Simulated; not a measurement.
# CH₆FGe radical (built from SMILES [CH3].[F][GeH3]): search for a transition state

Is there a first-order saddle for this halogen abstraction, which should form F1–C3 and break F1–Ge2, and which two structures does it connect?

Program: an electronic-structure code, Gaussian basis. Level of theory: PBE0-D4, def2-SVP first, then def2-TZVP. These are calculated values, not measurements.

152 further runs of the same task are left out: 152 set aside as unsound or not needed. Runs told in other sessions of the task aren't counted.

## Step 1: Starting geometry

The guess: 9 atoms, charge 0, spin multiplicity 2.

Atoms are counted from 1 here; the program's logs count them from 0.

Bond lengths: Ge2–H4 1.508 Å, Ge2–H5 1.509 Å, Ge2–H6 1.508 Å, C3–H7 1.071 Å, C3–H8 1.071 Å, C3–H9 1.071 Å. Angles: H4–Ge2–H5 116.8°, H4–Ge2–H6 116.9°, H5–Ge2–H6 116.8°, H7–C3–H8 118.1°, H7–C3–H9 118.1°, H8–C3–H9 118.1°.

As a file:

| atom | x (Å) | y (Å) | z (Å) |
| --- | --- | --- | --- |
| F1 | -0.01090 | -0.01020 | 0.01100 |
| Ge2 | -0.78140 | 1.88480 | -0.80440 |
| C3 | 0.67200 | -1.61090 | 0.68550 |
| H4 | 0.41090 | 2.38710 | -0.02940 |
| H5 | -1.97330 | 1.43050 | 0.00160 |
| H6 | -0.49780 | 1.13470 | -2.08140 |
| H7 | 1.57150 | -1.21860 | 1.11430 |
| H8 | 0.74540 | -2.14240 | -0.24130 |
| H9 | -0.13670 | -1.85500 | 1.34420 |

Distances that are to change: F1–C3 1.87 Å, F1–Ge2 2.20 Å.

## Step 2: Relaxing the guess with the reacting distances held

hold/in.yaml

```yaml
crystal:
  periodic: [false, false, false]
  atoms:
    - {symbol: F, position_ang: [-0.010900, -0.010200, 0.011000]}
    - {symbol: Ge, position_ang: [-0.781400, 1.884800, -0.804400]}
    - {symbol: C, position_ang: [0.672000, -1.610900, 0.685500]}
    - {symbol: H, position_ang: [0.410900, 2.387100, -0.029400]}
    - {symbol: H, position_ang: [-1.973300, 1.430500, 0.001600]}
    - {symbol: H, position_ang: [-0.497800, 1.134700, -2.081400]}
    - {symbol: H, position_ang: [1.571500, -1.218600, 1.114300]}
    - {symbol: H, position_ang: [0.745400, -2.142400, -0.241300]}
    - {symbol: H, position_ang: [-0.136700, -1.855000, 1.344200]}
basis:
  gaussian: {orbitals: def2-SVP}
magnetization: {spin_polarized: true, initial_magnetization: 1}
hamiltonian: {xc: pbe0, dispersion: d4}
relax: {f_tol: 0.04, max_steps: 150, escape_saddle: false, constraints: [{distance: [0, 2]}, {distance: [0, 1]}]}
```

The run is started by

```
dft run in.yaml --threads 8 --pin off --events-out ev --progress --plain --max-ram 19148MiB
```

The runs that follow: A starting Hessian; Saddle search in the small basis; Saddle search in triple zeta; Vibrations at the point found; Relaxing after a step of 0.30 Å one way along the mode; Relaxing after a step of 0.30 Å the other way along the mode.

Before running it: what results should come out? Wanted: imaginary mode; barrier from the start side; barrier from the end side; energy of the step; pairs that change; zero-point energy at the saddle.

As calculated:

```
                       quantity                        value
                 imaginary mode                    787i cm⁻¹
    barrier from the start side                37.4 kcal/mol
      barrier from the end side                23.6 kcal/mol
             energy of the step               +13.8 kcal/mol
              pairs that change  F1–C3 formed, F1–Ge2 broken
zero-point energy at the saddle                     1.561 eV
```

**Reading.** The point has a single imaginary mode (787i cm⁻¹), as a transition state must. The two relaxations end on the structures that were planned. At PBE0-D4/def2-TZVP the electronic barrier is 37.4 kcal/mol, about 63 kT at 298 K, and the step runs 13.8 kcal/mol uphill. These are plain relaxations, not an intrinsic reaction coordinate.

Cost: 160 of the runs behind this (inputs of 4 to 9 atoms) took 0.15 s to 2.3 min of wall time each (median 1 s), on 8 threads of Arm Neoverse V1. For example: PBE0-D4/def2-SVP (5 runs, 9 atoms), 0.75 to 32 s each; PBE0-D4/def2-TZVP relaxation (4 runs, 4 to 5 atoms), 0.75 to 1.6 s each; PBE0-D4/def2-TZVP vibrational analysis (7 runs, 4 to 9 atoms), 1.5 to 48 s each; PBE0-D4/def2-TZVP (2 runs, 9 atoms), 17 s to 2 min each. This isn't a like-for-like benchmark. The hosts were shared with other jobs. The program was a development build.
